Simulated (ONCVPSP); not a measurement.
# How the radius of the p waves shapes an ONCV potential for Co

One potential is built and tested. Then the radius of the p waves is changed, to learn what it costs or gains.

The numbers are computed with ONCVPSP 4.0.1 (PBE, scalar-relativistic, spin-unpolarised reference atom).

## 1. Starting point

The settings as typed:

| Quantity | Value |
| --- | --- |
| element | cobalt (Co, Z = 27) |
| type | optimised norm-conserving Vanderbilt (ONCV) |
| frozen core | [Ne] |
| valence charge | 17 |
| reference configuration | 3s2 3p6 3d7 4s1.5 4p0.5 |
| partial waves | 3s+4s: rc 1.40 bohr, ncon 3, nbas 6, qcut 7.5 1/bohr, 2 projectors; 3p+4p: rc 1.45 bohr, ncon 3, nbas 7, qcut 7.7 1/bohr, 2 projectors; 3d: rc 1.60 bohr, ncon 3, nbas 8, qcut 11.3 1/bohr, 2 projectors, debl 0.9 Ha |
| local potential | polynomial inside 1.15 bohr (lpopt 5, dvloc0 1 Ha) |
| core correction | polynomial model core, fcfact 0.6 |

The nodes and maxima of the atom's own shells, from an earlier all-electron run, set the scale for the radii.

All-electron outer shells of the reference configuration (PBE, scalar-relativistic, ld1.x):

| shell | level (eV) | outermost node (bohr) | outermost maximum (bohr) |
| --- | --- | --- | --- |
| 2s | -899.93 | 0.08 | 0.21 |
| 2p | -770.87 | – | 0.17 |
| 3s | -103.38 | 0.31 | 0.66 |
| 3p | -66.62 | 0.28 | 0.68 |
| 3d | -9.16 | – | 0.66 |
| 4s | -6.09 | 0.96 | 2.29 |
| 4p | -1.73 | 1.05 | 3.17 |

## 2. The first potential

The input, Co.dat:

```
# ATOM AND REFERENCE CONFIGURATION
# atsym  z   nc   nv     iexc    psfile
  Co 27.00    3    5        4      upf
#
#   n    l    f
    1    0    2.00
    2    0    2.00
    2    1    6.00
    3    0    2.00
    3    1    6.00
    3    2    7.00
    4    0    1.50
    4    1    0.50
#
# PSEUDOPOTENTIAL AND OPTIMIZATION
# lmax
    2
#
#   l,   rc,      ep,       ncon, nbas, qcut
    0    1.40    0.00    3    6    7.50
    1    1.45    0.00    3    7    7.70
    2    1.60    0.00    3    8   11.30
#
# LOCAL POTENTIAL
# lloc, lpopt,  rc(5),   dvloc0
    4    5    1.15    1.00
#
# VANDERBILT-KLEINMAN-BYLANDER PROJECTORs
# l, nproj, debl
    0    2    2.80
    1    2    2.30
    2    2    0.90
#
# MODEL CORE CHARGE
# icmod, fcfact, rcfact
    1    0.60    0.00
#
# LOG DERIVATIVE ANALYSIS
# epsh1, epsh2, depsh
   -5.00    5.00    0.04
#
# OUTPUT GRID
# rlmax, drl
    6.00    0.01
#
# TEST CONFIGURATIONS
# ncnf
    4
# nvcnf
#   n    l    f
    5
    3    0    2.00
    3    1    6.00
    3    2    7.00
    4    0    2.00
    4    1    0.00
#
    5
    3    0    2.00
    3    1    6.00
    3    2    7.00
    4    0    1.00
    4    1    0.00
#
    5
    3    0    2.00
    3    1    6.00
    3    2    7.00
    4    0    0.00
    4    1    0.00
#
    5
    3    0    2.00
    3    1    6.00
    3    2    6.00
    4    0    0.00
    4    1    0.00
#
```

On the command line:

```console
oncvpsp.x < Co.dat > Co.out
```

Output in Co.out (without the consistency checks and plot data):

```text
ONCVPSP  (Optimized Norm-Conservinng Vanderbilt PSeudopotential)
scalar-relativistic version 4.0.1

#   n    l    f        energy (Ha)
    1    0    2.00    -2.7907735E+02
    2    0    2.00    -3.3071921E+01
    2    1    6.00    -2.8329096E+01
    3    0    2.00    -3.7991968E+00
    3    1    6.00    -2.4481052E+00
    3    2    7.00    -3.3649243E-01
    4    0    1.50    -2.2374373E-01
    4    1    0.50    -6.3706840E-02

Reference configufation results
  iterations    34
  all-electron total energy (Ha)   -1.39306748D+03

Begin loop to  construct optimized pseudo wave functions
and semi-local pseudopoentials for all angular momenta

Calculating optimized projector #   1

 for l=   0

    Fraction of norm inside rc  0.967238
    Optimizing pswf for qcut=   7.50 a_B^-1,  ecut=  28.14 Ha
    Residual kinetic energy error=  6.70D-06 Ha

    Energy error per electron        Cutoff
         Ha          eV             Ha
         0.01000     0.27211       10.45
         0.00100     0.02721       13.42
         0.00010     0.00272       16.75
         0.00001     0.00027       26.64

Calculating optimized projector #   2

 for l=   0

    Fraction of norm inside rc  0.054658
    Optimizing pswf for qcut=   7.50 a_B^-1,  ecut=  28.14 Ha
    Residual kinetic energy error=  1.32D-05 Ha

    Energy error per electron        Cutoff
         Ha          eV             Ha
         0.01000     0.27211        7.65
         0.00100     0.02721       10.83
         0.00010     0.00272       21.84
         0.00001     0.00027       30.32

Calculating optimized projector #   1

 for l=   1

    Fraction of norm inside rc  0.952174
    Optimizing pswf for qcut=   7.70 a_B^-1,  ecut=  29.63 Ha
    Residual kinetic energy error=  1.23D-04 Ha

    Energy error per electron        Cutoff
         Ha          eV             Ha
         0.01000     0.27211       21.65
         0.00100     0.02721       25.81
         0.00010     0.00272       31.38
         0.00001     0.00027      101.94

Calculating optimized projector #   2

 for l=   1

    Fraction of norm inside rc  0.019299
    Optimizing pswf for qcut=   7.70 a_B^-1,  ecut=  29.63 Ha
    Residual kinetic energy error=  1.73D-05 Ha

    Energy error per electron        Cutoff
         Ha          eV             Ha
         0.01000     0.27211       14.48
         0.00100     0.02721       21.32
         0.00010     0.00272       26.19
         0.00001     0.00027       31.35

   Wellstate for l =  2  n =  4
     eigenvalue =   0.5635
     asymptotic potential =   1.0635
     half-point radius =  3.9335

Calculating optimized projector #   1

 for l=   2

    Fraction of norm inside rc  0.842333
    Optimizing pswf for qcut=  11.30 a_B^-1,  ecut=  63.88 Ha
    Residual kinetic energy error=  1.21D-07 Ha

    Energy error per electron        Cutoff
         Ha          eV             Ha
         0.01000     0.27211       37.19
         0.00100     0.02721       44.33
         0.00010     0.00272       50.28
         0.00001     0.00027       55.13

Calculating optimized projector #   2

 for l=   2

    Fraction of norm inside rc  0.093342
    Optimizing pswf for qcut=  11.30 a_B^-1,  ecut=  63.88 Ha
    Residual kinetic energy error=  3.24D-08 Ha

    Energy error per electron        Cutoff
         Ha          eV             Ha
         0.01000     0.27211       33.12
         0.00100     0.02721       41.72
         0.00010     0.00272       48.63
         0.00001     0.00027       54.15

Construct Vanderbilt / Kleinmman-Bylander projectors

B matrix Hermiticity error, ll=   0
   1   2    3.6039E-04

  Orthonormal projector coefficients  2.8181E+00 -2.2220E+00

B matrix Hermiticity error, ll=   1
   1   2    1.3704E-04

  Orthonormal projector coefficients -2.0729E+00 -7.2312E-01

B matrix Hermiticity error, ll=   2
   1   2    8.5922E-05

  Orthonormal projector coefficients -8.0012E+00 -2.2273E+00

Model core correction analysis
  based on d2Exc/dn_idn_j

d2excae - all-electron derivatives

   -4.334369D-02   -4.010286D-02   -2.877986D-02   -1.747683D-03
   -6.742554D-04
   -4.011752D-02   -3.836015D-02   -2.820941D-02   -1.759085D-03
   -6.451435D-04
   -2.890449D-02   -2.836094D-02   -2.453095D-02   -1.844600D-03
   -5.211339D-04
   -2.003663D-03   -2.141961D-03   -2.456659D-03   -6.693225D-04
   -1.237172D-04
   -7.539521D-04   -7.670283D-04   -7.348126D-04   -1.714350D-04
   -3.684593D-05

d2excps - pseudofunction derivatives with no core correction

   -5.894450D-02   -4.031667D-02   -2.785574D-02   -3.059310D-03
   -8.355886D-04
   -4.033285D-02   -3.864994D-02   -3.001417D-02   -1.772443D-03
   -6.814518D-04
   -2.797975D-02   -3.016563D-02   -2.574773D-02   -1.599046D-03
   -5.117370D-04
   -3.316578D-03   -2.155399D-03   -2.211257D-03   -7.229076D-04
   -1.221764D-04
   -9.152664D-04   -8.033464D-04   -7.254432D-04   -1.699123D-04
   -3.703954D-05

rms 2nd derivative error    3.205543E-03

Polynomial model core charge

d2excps - pseudofunction derivatives with core correction

   -4.025142D-02   -3.657470D-02   -2.712334D-02   -1.781667D-03
   -7.045948D-04
   -3.658912D-02   -3.740110D-02   -2.979849D-02   -1.520764D-03
   -6.351713D-04
   -2.724749D-02   -2.994990D-02   -2.582383D-02   -1.543946D-03
   -5.000678D-04
   -2.037375D-03   -1.903705D-03   -2.156153D-03   -6.357150D-04
   -1.135766D-04
   -7.841944D-04   -7.570627D-04   -7.137740D-04   -1.613125D-04
   -3.544438D-05

rms 2nd derivative error    1.384074E-03

Pseudoatom total energy -141.870690

Diagnostic tests using Vanderbilt-Kleinman-Bylander pseudopotentials
  1 or more projectors used as specified by nproj input data

   l    rcore       rmatch      e in        delta e   norm test  slope test

   0   1.4015675   1.4441222  -3.7991968  -0.0000095   1.0007539   1.0007304
   0   1.4015675   1.4441222  -0.2237437   0.0000038   0.9999873   0.9999812

   1   1.4527869   1.4968967  -2.4481052  -0.0000507   1.0001438   1.0001280
   1   1.4527869   1.4968967  -0.0637068   0.0000027   1.0000503   1.0000405

   2   1.6083020   1.6571335  -0.3364924  -0.0000040   1.0001065   1.0001132
   2   1.6083020   1.6571335   0.5635076  -0.0000002   1.0002100   1.0002100

 Testing for bound ghosts
   n   l    E NL Schr. Eq   E Basis Diag.   E Cutoff

   1   0       -3.799206       -3.799210     65.57
   2   0       -0.223740       -0.127032     65.57

   2   1       -2.448156       -2.448094    106.21
   3   1       -0.063704        0.117996    106.21

   3   2       -0.336496       -0.335453    133.35

 Testing for highly-localized positive-energy ghosts
       l    <radius>/rc     E Basis Diag.   E Cutoff

Test configuration 0

   n   l     f        eae           eps        diff
   1   0  2.0000 -279.07734737
   2   0  2.0000  -33.07192108
   2   1  6.0000  -28.32909603
   3   0  2.0000   -3.79919680   -3.79920635   -9.54D-06
   3   1  6.0000   -2.44810517   -2.44815584   -5.07D-05
   3   2  7.0000   -0.33649243   -0.33649638   -3.96D-06
   4   0  1.5000   -0.22374373   -0.22373996    3.77D-06
   4   1  0.5000   -0.06370684   -0.06370411    2.73D-06

    Total energies and differences
      AE_ref= -1.39306748D+03  AE_tst= -1.39306748D+03  dif=  0.00D+00
      PS_ref= -1.41870690D+02  PS_tst= -1.41870690D+02  dif=  4.04D-12
      PSP excitation error= -4.04D-12

Test configuration 1

   n   l     f        eae           eps        diff
   1   0  2.0000 -279.04129361
   2   0  2.0000  -33.03777093
   2   1  6.0000  -28.29482653
   3   0  2.0000   -3.76330270   -3.76291492    3.88D-04
   3   1  6.0000   -2.41210144   -2.41200879    9.26D-05
   3   2  7.0000   -0.30149814   -0.30137705    1.21D-04
   4   0  2.0000   -0.20102196   -0.20103864   -1.67D-05

    Total energies and differences
      AE_ref= -1.39306748D+03  AE_tst= -1.39314596D+03  dif= -7.85D-02
      PS_ref= -1.41870690D+02  PS_tst= -1.41949177D+02  dif= -7.85D-02
      PSP excitation error=  8.82D-06

Test configuration 2

   n   l     f        eae           eps        diff
   1   0  2.0000 -279.36759378
   2   0  2.0000  -33.35691557
   2   1  6.0000  -28.61456758
   3   0  2.0000   -4.08745788   -4.08783714   -3.79D-04
   3   1  6.0000   -2.73676600   -2.73702915   -2.63D-04
   3   2  7.0000   -0.62324404   -0.62358820   -3.44D-04
   4   0  1.0000   -0.46903058   -0.46894678    8.38D-05

    Total energies and differences
      AE_ref= -1.39306748D+03  AE_tst= -1.39281409D+03  dif=  2.53D-01
      PS_ref= -1.41870690D+02  PS_tst= -1.41617305D+02  dif=  2.53D-01
      PSP excitation error=  4.96D-06

Test configuration 3

   n   l     f        eae           eps        diff
   1   0  2.0000 -279.74961545
   2   0  2.0000  -33.72818336
   2   1  6.0000  -28.98672406
   3   0  2.0000   -4.46431717   -4.46644611   -2.13D-03
   3   1  6.0000   -3.11384592   -3.11494863   -1.10D-03
   3   2  7.0000   -0.99457889   -0.99579828   -1.22D-03

    Total energies and differences
      AE_ref= -1.39306748D+03  AE_tst= -1.39219723D+03  dif=  8.70D-01
      PS_ref= -1.41870690D+02  PS_tst= -1.41000516D+02  dif=  8.70D-01
      PSP excitation error=  7.17D-05

Test configuration 4

psatom: WARNING lschvkbb convergence error n,l,iter=   3   1   3
ea(ii),et,emin,emax -6.370411E-02 -7.007452E-02 -7.007452E-02 -7.007452E-02
run_config: WARNING for fully non-local PS atom, stg. 1
 WARNING no output for configuration 5
```

Run time: 3.6 s. Hardware: 1 thread, shared host.

Partial waves on a coarse radial grid (AE all-electron, PS pseudo):

| r (bohr) | 3d AE | 3d PS | 3s AE | 3s PS |
| --- | --- | --- | --- | --- |
| 0.080 | 0.0488 | 0.0057 | -0.0813 | 0.2317 |
| 0.160 | 0.2157 | 0.0429 | -0.6615 | 0.4527 |
| 0.240 | 0.4271 | 0.1325 | -0.4764 | 0.6534 |
| 0.320 | 0.6206 | 0.2781 | 0.0480 | 0.8251 |
| 0.400 | 0.7701 | 0.4646 | 0.5704 | 0.9615 |
| 0.480 | 0.8718 | 0.6643 | 0.9546 | 1.0587 |
| 0.560 | 0.9302 | 0.8454 | 1.1777 | 1.1152 |
| 0.640 | 0.9532 | 0.9814 | 1.2649 | 1.1323 |
| 0.720 | 0.9503 | 1.0580 | 1.2550 | 1.1138 |
| 0.800 | 0.9295 | 1.0747 | 1.1836 | 1.0651 |
| 0.880 | 0.8969 | 1.0424 | 1.0781 | 0.9929 |
| 0.960 | 0.8573 | 0.9785 | 0.9581 | 0.9045 |
| 1.040 | 0.8139 | 0.9007 | 0.8360 | 0.8067 |
| 1.120 | 0.7689 | 0.8226 | 0.7195 | 0.7060 |
| 1.200 | 0.7238 | 0.7522 | 0.6126 | 0.6078 |
| 1.280 | 0.6797 | 0.6921 | 0.5172 | 0.5159 |
| 1.360 | 0.6370 | 0.6412 | 0.4337 | 0.4333 |
| 1.440 | 0.5963 | 0.5972 | 0.3617 | 0.3615 |
| 1.520 | 0.5577 | 0.5577 | 0.3003 | 0.3001 |
| 1.600 | 0.5212 | 0.5211 | 0.2484 | 0.2482 |
| 1.680 | 0.4869 | 0.4869 | 0.2048 | 0.2046 |
| 1.760 | 0.4548 | 0.4547 | 0.1684 | 0.1682 |
| 1.840 | 0.4248 | 0.4247 | 0.1382 | 0.1380 |
| 1.920 | 0.3967 | 0.3967 | 0.1131 | 0.1130 |
| 2.000 | 0.3705 | 0.3705 | 0.0925 | 0.0924 |
| 2.080 | 0.3461 | 0.3460 | 0.0755 | 0.0754 |

Densities times 4π (e/bohr³); a dash where the program caps the true core:

| r (bohr) | pseudo valence | true core | model core |
| --- | --- | --- | --- |
| 0.080 | 19.06 | – | 529.8 |
| 0.240 | 27.79 | 497.8 | 305.2 |
| 0.400 | 40.62 | 45.61 | 45.55 |
| 0.560 | 45.24 | 3.326 | 3.326 |
| 0.720 | 36.29 | 0.2295 | 0.2295 |
| 0.880 | 22.01 | 0.01567 | 0.01567 |
| 1.040 | 11.13 | 0.001083 | 0.001083 |
| 1.200 | 5.339 | 7.613e-05 | 7.613e-05 |
| 1.360 | 2.727 | 5.426e-06 | 5.426e-06 |
| 1.520 | 1.549 | 3.721e-07 | 3.721e-07 |
| 1.680 | 0.9537 | 0 | 0 |
| 1.840 | 0.6299 | 0 | 0 |
| 2.000 | 0.4413 | 0 | 0 |

## 3. The configuration tests of the same run

1 test gave no usable energy difference (3s2 3p6 3d6 4s0 4p0).

Energies count from the reference configuration 3s2 3p6 3d7 4s1.5 4p0.5; the error is all-electron less pseudo.

| valence configuration | charge | ΔE all-electron (eV) | error AE − PS (meV) |
| --- | --- | --- | --- |
| 3s2 3p6 3d7 4s2 4p0 | 0 | -2.136 | +0.2 |
| 3s2 3p6 3d7 4s1 4p0 | +1 | 6.895 | +0.1 |
| 3s2 3p6 3d7 4s0 4p0 | +2 | 23.681 | +2.0 |

## 4. Logarithmic derivatives

Taken from the files of the generation run. The phase is arctan(r·R′/R) of the radial function R, unwrapped, with energies in Ha. A pole is an energy at which the radial function vanishes at the test radius. The pseudo phase is shifted by a multiple of π to meet the all-electron one at the reference energy. Levels narrower than the energy grid can be missing from the poles. The last column is the largest difference on the grid between −0.5 and +0.5 Ha.

```tsv
channel	radius (bohr)	reference (Ha)	poles AE	poles PS	window around the reference with phases within 0.05 rad (Ha)	largest difference near zero (rad)
s	1.42	-0.22	-3.43	-3.43	below 1.6	0.002
p	1.47	-0.06	-2.06	-2.06	the whole range	0.000
d	1.63	-0.34	0.08	0.08	the whole range	0.000
```

Phases (rad) along the scan:

| E (Ha) | s AE | s PS | d AE | d PS |
| --- | --- | --- | --- | --- |
| -4.96 | 0.981 | 0.974 | 1.330 | 1.331 |
| -4.48 | 0.482 | 0.471 | 1.315 | 1.315 |
| -4.00 | -1.046 | -1.047 | 1.295 | 1.295 |
| -3.52 | -1.532 | -1.532 | 1.271 | 1.271 |
| -3.04 | -1.685 | -1.687 | 1.239 | 1.239 |
| -2.56 | -1.773 | -1.775 | 1.195 | 1.195 |
| -2.08 | -1.843 | -1.845 | 1.128 | 1.128 |
| -1.60 | -1.914 | -1.916 | 1.008 | 1.008 |
| -1.12 | -1.996 | -1.997 | 0.711 | 0.711 |
| -0.64 | -2.103 | -2.104 | -0.402 | -0.402 |
| -0.16 | -2.259 | -2.259 | -1.393 | -1.393 |
| 0.32 | -2.504 | -2.506 | -1.694 | -1.694 |
| 0.80 | -2.894 | -2.907 | -1.887 | -1.887 |
| 1.28 | -3.396 | -3.434 | -2.121 | -2.121 |
| 1.76 | -3.824 | -3.879 | -2.547 | -2.545 |
| 2.24 | -4.099 | -4.159 | -3.326 | -3.319 |
| 2.72 | -4.269 | -4.332 | -3.968 | -3.961 |
| 3.20 | -4.379 | -4.448 | -4.270 | -4.264 |
| 3.68 | -4.456 | -4.532 | -4.424 | -4.418 |
| 4.16 | -4.513 | -4.600 | -4.517 | -4.511 |
| 4.64 | -4.556 | -4.661 | -4.581 | -4.574 |

## 5. Convergence and ghost test

Read off the output, the cutoffs (Ha) at which the residual kinetic energy of the hardest occupied pseudo-wave falls to 1 and 0.1 mHa per electron: 44 Ha and 50 Ha.

The program's own ghost test: no bound ghost flagged; no localised positive-energy state flagged.

Cutoff (Ha) at which the first wave of each channel reaches a given error (Ha per electron):

| error | s | p | d |
| --- | --- | --- | --- |
| 1.0e-02 | 10.4 | 21.7 | 37.2 |
| 3.2e-03 | 12.0 | 23.9 | 40.9 |
| 1.0e-03 | 13.4 | 25.8 | 44.3 |
| 3.2e-04 | 14.7 | 27.8 | 47.4 |
| 1.0e-04 | 16.8 | 31.4 | 50.3 |
| 3.2e-05 | 22.4 | 72.4 | 52.7 |
| 1.0e-05 | 26.6 | 101.9 | 55.1 |

(Part 1 of 2 ends here.)
